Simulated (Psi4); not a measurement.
# GeO (SMILES [O]=[Ge]): TPSS/def2-TZVPD (sweep point 3), part 2 of 2

Psi4 1.11. The steps go on from the part before.

## (3) The doublet cation at the same level

File job.inp:

```
memory 1.6 GB

molecule {
  1 2
  O      0.000000     0.000000     0.000000
  Ge     0.000000     0.000000     1.576490
  symmetry c1
}

set globals {
  basis                def2-TZVPD
  reference            uks
  puream               true
  scf_type             pk
  dft_radial_points    99
  dft_spherical_points 590
  d_convergence        0.0001
  e_convergence        0.0001
  maxiter              150
}

result = energy("tpss")
```

Run with:

```sh
$ psi4 -n 1 job.inp job.out
```

job.out:

```text
Psi4 1.11 release

   => Loading Basis Set <=

    Name: DEF2-TZVPD
    Role: ORBITAL
    Keyword: BASIS

         ---------------------------------------------------------
                                   SCF
                              UKS Reference
                        1 Threads,   1525 MiB Core
         ---------------------------------------------------------

  ==> Geometry <==

    Molecular point group: c1
    Full point group: C_inf_v

    Geometry (in Angstrom), charge = 1, multiplicity = 2:

       Center              X                  Y                   Z               Mass
    ------------   -----------------  -----------------  -----------------  -----------------
         O            0.000000000000     0.000000000000    -1.296052735868    15.994914619570
         GE           0.000000000000     0.000000000000     0.280437264132    73.921177761000

  Running in c1 symmetry.

  Rotational constants: A = ************  B =      0.51582  C =      0.51582 [cm^-1]
  Rotational constants: A = ************  B =  15463.98357  C =  15463.98357 [MHz]
  Nuclear repulsion =   85.931002373323025

  Charge       = 1
  Multiplicity = 2
  Electrons    = 39
  Nalpha       = 20
  Nbeta        = 19

  ==> Algorithm <==

  SCF Algorithm Type is PK.
  DIIS enabled.
  MOM disabled.
  Fractional occupation disabled.
  Guess Type is SAD.
  Energy threshold   = 1.00e-04
  Density threshold  = 1.00e-04
  Integral threshold = 1.00e-12

  ==> Primary Basis <==

  Basis Set: DEF2-TZVPD
    Blend: DEF2-TZVPD
    Number of shells: 32
    Number of basis functions: 94
    Number of Cartesian functions: 108
    Spherical Harmonics?: true
    Max angular momentum: 3

  ==> DFT Potential <==

   => LibXC <=

    Version 7.1.2

   => Composite Functional: TPSS <=

    TPSS Meta-GGA XC Functional

    Deriv               =              1
    GGA                 =           TRUE
    Meta                =           TRUE

    Exchange Hybrid     =          FALSE
    MP2 Hybrid          =          FALSE

   => Exchange Functionals <=

    1.0000   XC_MGGA_X_TPSS

   => Correlation Functionals <=

    1.0000   XC_MGGA_C_TPSS

   => LibXC Density Thresholds  <==

    XC_MGGA_C_TPSS:  1.00E-15
    XC_MGGA_X_TPSS:  1.00E-15

   => Molecular Quadrature <=

    Radial Scheme          =       TREUTLER
    Pruning Scheme         =           NONE
    Nuclear Scheme         =       TREUTLER

    Blocking Scheme        =         OCTREE
    BS radius alpha        =              1
    Pruning alpha          =              1
    Radial Points          =             99
    Spherical Points       =            590
    Total Points           =         112462
    Total Blocks           =            943
    Max Points             =            256
    Max Functions          =             93
    Weights Tolerance      =       1.00E-15

  ==> Integral Setup <==

  Using in-core PK algorithm.
   Calculation information:
      Number of atoms:                   2
      Number of AO shells:              32
      Number of primitives:             63
      Number of atomic orbitals:       108
      Number of basis functions:        94

      Integral cutoff                 1.00e-12
      Number of threads:                 1

  Performing in-core PK
  Using 19940690 doubles for integral storage.
  We computed 136219 shell quartets total.
  Whereas there are 139656 unique shell quartets.

  ==> DiskJK: Disk-Based J/K Matrices <==

    J tasked:                  Yes
    K tasked:                   No
    wK tasked:                  No
    Memory [MiB]:              595
    Schwarz Cutoff:          1E-12

  Cached 50.1% of DFT collocation blocks in 0.327 [GiB].

  Minimum eigenvalue in the overlap matrix is 8.2951639980E-04.
  Reciprocal condition number of the overlap matrix is 1.5948501045E-04.
    Using symmetric orthogonalization.

  ==> Pre-Iterations <==

  SCF Guess: Superposition of Atomic Densities via on-the-fly atomic UHF (no occupation information).

   -------------------------
    Irrep   Nso     Nmo
   -------------------------
     A         94      94
   -------------------------
    Total      94      94
   -------------------------

  ==> Iterations <==

                        Total Energy        Delta E     RMS |[F,P]|

   @UKS iter SAD: -2148.96677357663111   -2.14897e+03   0.00000e+00
   @UKS iter   1: -2150.52056360856659   -1.55379e+00   3.18610e-02 ADIIS/DIIS
   @UKS iter   2: -2145.95913097212497    4.56143e+00   7.10716e-02 ADIIS/DIIS
   @UKS iter   3: -2151.68629895489903   -5.72717e+00   1.09093e-02 ADIIS/DIIS
   @UKS iter   4: -2151.46775383921658    2.18545e-01   9.73910e-03 ADIIS/DIIS
   @UKS iter   5: -2151.83557833569830   -3.67824e-01   1.14741e-03 ADIIS/DIIS
   @UKS iter   6: -2151.83994489703173   -4.36656e-03   1.28206e-04 ADIIS/DIIS
   @UKS iter   7: -2151.83998702894178   -4.21319e-05   8.34030e-05 DIIS
  Energy and wave function converged.

  ==> Post-Iterations <==

   Electrons on quadrature grid:
      Nalpha   =   19.9999999808 ; deviation = -1.924e-08
      Nbeta    =   18.9999999835 ; deviation = -1.649e-08
      Ntotal   =   38.9999999643 ; deviation = -3.573e-08

   @Spin Contamination Metric:   5.879924138E-03
   @S^2 Expected:                7.500000000E-01
   @S^2 Observed:                7.558799241E-01
   @S   Expected:                5.000000000E-01
   @S   Observed:                5.000000000E-01

    Orbital Energies [Eh]
    ---------------------

    Alpha Occupied:

       1A   -398.088300     2A    -49.661449     3A    -44.199933
       4A    -44.199932     5A    -44.197857     6A    -19.227774
       7A     -6.397841     8A     -4.586657     9A     -4.586651
      10A     -4.582642    11A     -1.478252    12A     -1.460645
      13A     -1.460645    14A     -1.458680    15A     -1.458667
      16A     -1.197663    17A     -0.753264    18A     -0.612680
      19A     -0.598919    20A     -0.598686

    Alpha Virtual:

      21A     -0.381751    22A     -0.381635    23A     -0.237127
      24A     -0.154615    25A     -0.105386    26A     -0.105386
      27A     -0.079750    28A     -0.079708    29A     -0.072050
      30A     -0.072035    31A     -0.070606    32A     -0.028779
      33A      0.034890    34A      0.092645    35A      0.092714
      36A      0.094300    37A      0.094300    38A      0.124105
      39A      0.173258    40A      0.173325    41A      0.190822
      42A      0.190822    43A      0.213403    44A      0.291867
      45A      0.291916    46A      0.294474    47A      0.410907
      48A      0.481888    49A      0.481903    50A      0.540416
      51A      0.704805    52A      0.704805    53A      0.708686
      54A      0.708757    55A      0.713872    56A      0.713872
      57A      0.733427    58A      0.786658    59A      0.786659
      60A      0.826517    61A      0.939750    62A      0.939831
      63A      1.217169    64A      1.429855    65A      1.429856
      66A      1.726291    67A      1.726370    68A      1.823925
      69A      2.352988    70A      2.352989    71A      2.355805
      72A      2.355820    73A      2.359371    74A      2.452406
      75A      2.452597    76A      2.664983    77A      3.365272
      78A      3.426128    79A      3.426181    80A      3.759151
      81A      4.830163    82A      4.830163    83A      4.858419
      84A      4.858420    85A      4.991615    86A      4.991728
      87A      5.145394    88A      5.416010    89A      6.020649
      90A      6.020651    91A      6.213093    92A      6.213330
      93A      6.562906    94A     43.170542

    Beta Occupied:

       1A   -398.087398     2A    -49.661078     3A    -44.199707
       4A    -44.199705     5A    -44.196099     6A    -19.211818
       7A     -6.396445     8A     -4.585613     9A     -4.585602
      10A     -4.580086    11A     -1.470638    12A     -1.459214
      13A     -1.459214    14A     -1.455797    15A     -1.455779
      16A     -1.163377    17A     -0.704593    18A     -0.587577
      19A     -0.587374

    Beta Virtual:

      20A     -0.537746    21A     -0.363820    22A     -0.363682
      23A     -0.212239    24A     -0.144440    25A     -0.101044
      26A     -0.101044    27A     -0.075116    28A     -0.075071
      29A     -0.063443    30A     -0.063403    31A     -0.059751
      32A     -0.013189    33A      0.043292    34A      0.098730
      35A      0.098730    36A      0.108152    37A      0.108234
      38A      0.138284    39A      0.177390    40A      0.177466
      41A      0.194802    42A      0.194803    43A      0.221438
      44A      0.299674    45A      0.299716    46A      0.315391
      47A      0.424129    48A      0.490263    49A      0.490268
      50A      0.558012    51A      0.713235    52A      0.713235
      53A      0.717558    54A      0.717559    55A      0.726198
      56A      0.726303    57A      0.749772    58A      0.806594
      59A      0.806594    60A      0.854818    61A      0.965716
      62A      0.965828    63A      1.240389    64A      1.436087
      65A      1.436088    66A      1.756154    67A      1.756218
      68A      1.861618    69A      2.357023    70A      2.357025
      71A      2.364918    72A      2.364948    73A      2.384412
      74A      2.470260    75A      2.470410    76A      2.710103
      77A      3.397519    78A      3.429847    79A      3.429912
      80A      3.773492    81A      4.849139    82A      4.849140
      83A      4.889008    84A      4.889011    85A      5.033278
      86A      5.033331    87A      5.192399    88A      5.419853
      89A      6.046955    90A      6.046970    91A      6.280967
      92A      6.281145    93A      6.639053    94A     43.192016

    Final Occupation by Irrep:
              A
    DOCC [    19 ]
    SOCC [     1 ]
    NA   [    20 ]
    NB   [    19 ]

  @UKS Final Energy: -2151.83998702894178

   => Energetics <=

    Nuclear Repulsion Energy =             85.9310023733230253
    One-Electron Energy =               -3155.4739272915130641
    Two-Electron Energy =                1004.9776146775168399
    DFT Exchange-Correlation Energy =     -87.2746767882683940
    Empirical Dispersion Energy =           0.0000000000000000
    VV10 Nonlocal Energy =                  0.0000000000000000
    Total Energy =                      -2151.8399870289417777

  UHF NO Occupations:
  HONO-2 :   18  A 1.9997973
  HONO-1 :   19  A 1.9976522
  HONO-0 :   20  A 1.0000000
  LUNO+0 :   21  A 0.0023478
  LUNO+1 :   22  A 0.0002027
  LUNO+2 :   23  A 0.0001767
  LUNO+3 :   24  A 0.0001550

Computation Completed

Properties will be evaluated at   0.000000,   0.000000,   0.000000 [a0]

Properties computed using the SCF density matrix

 Multipole Moments:

 ------------------------------------------------------------------------------------
     Multipole            Electronic (a.u.)      Nuclear  (a.u.)        Total (a.u.)
 ------------------------------------------------------------------------------------

 L = 1.  Multiply by 2.5417464519 to convert [e a0] to [Debye]
 Dipole X            :          0.0000000            0.0000000            0.0000000
 Dipole Y            :         -0.0000000            0.0000000           -0.0000000
 Dipole Z            :          3.7372583           -2.6350897            1.1021685
 Magnitude           :                                                    1.1021685

 ------------------------------------------------------------------------------------

	total time  =         13 seconds =       0.22 minutes

    Psi4 run time: 0:00:12.85
```

It took 14 s on 1 thread of Intel Xeon Platinum 8488C (Sapphire Rapids), shared host; peak memory 0.72 GiB.

## (4) Outcome

The summary covers parts 1 to 2.

At TPSS/def2-TZVPD (sweep point 3):

| quantity | value |
| --- | --- |
| singlet GeO: total energy | -2152.24235 Eh |
| singlet GeO: dipole moment | 2.92 D |
| singlet GeO: HOMO energy | -7.28 eV |
| singlet GeO: LUMO energy | -2.67 eV |
| singlet GeO: HOMO–LUMO gap | 4.61 eV |
| doublet cation: total energy | -2151.83999 Eh |
| doublet cation: HOMO energy (highest over α and β) | -15.98 eV |
| doublet cation: LUMO energy (lowest over α and β) | -14.63 eV |
| doublet cation: ⟨S²⟩ | 0.756 |
| vertical ionisation energy (to the doublet cation) | 10.949 eV |

What this shows: Removing an electron at fixed nuclei costs 10.95 eV (252 kcal/mol). The negative HOMO energy of the first species, 7.28 eV, lies 3.66 eV below that difference.
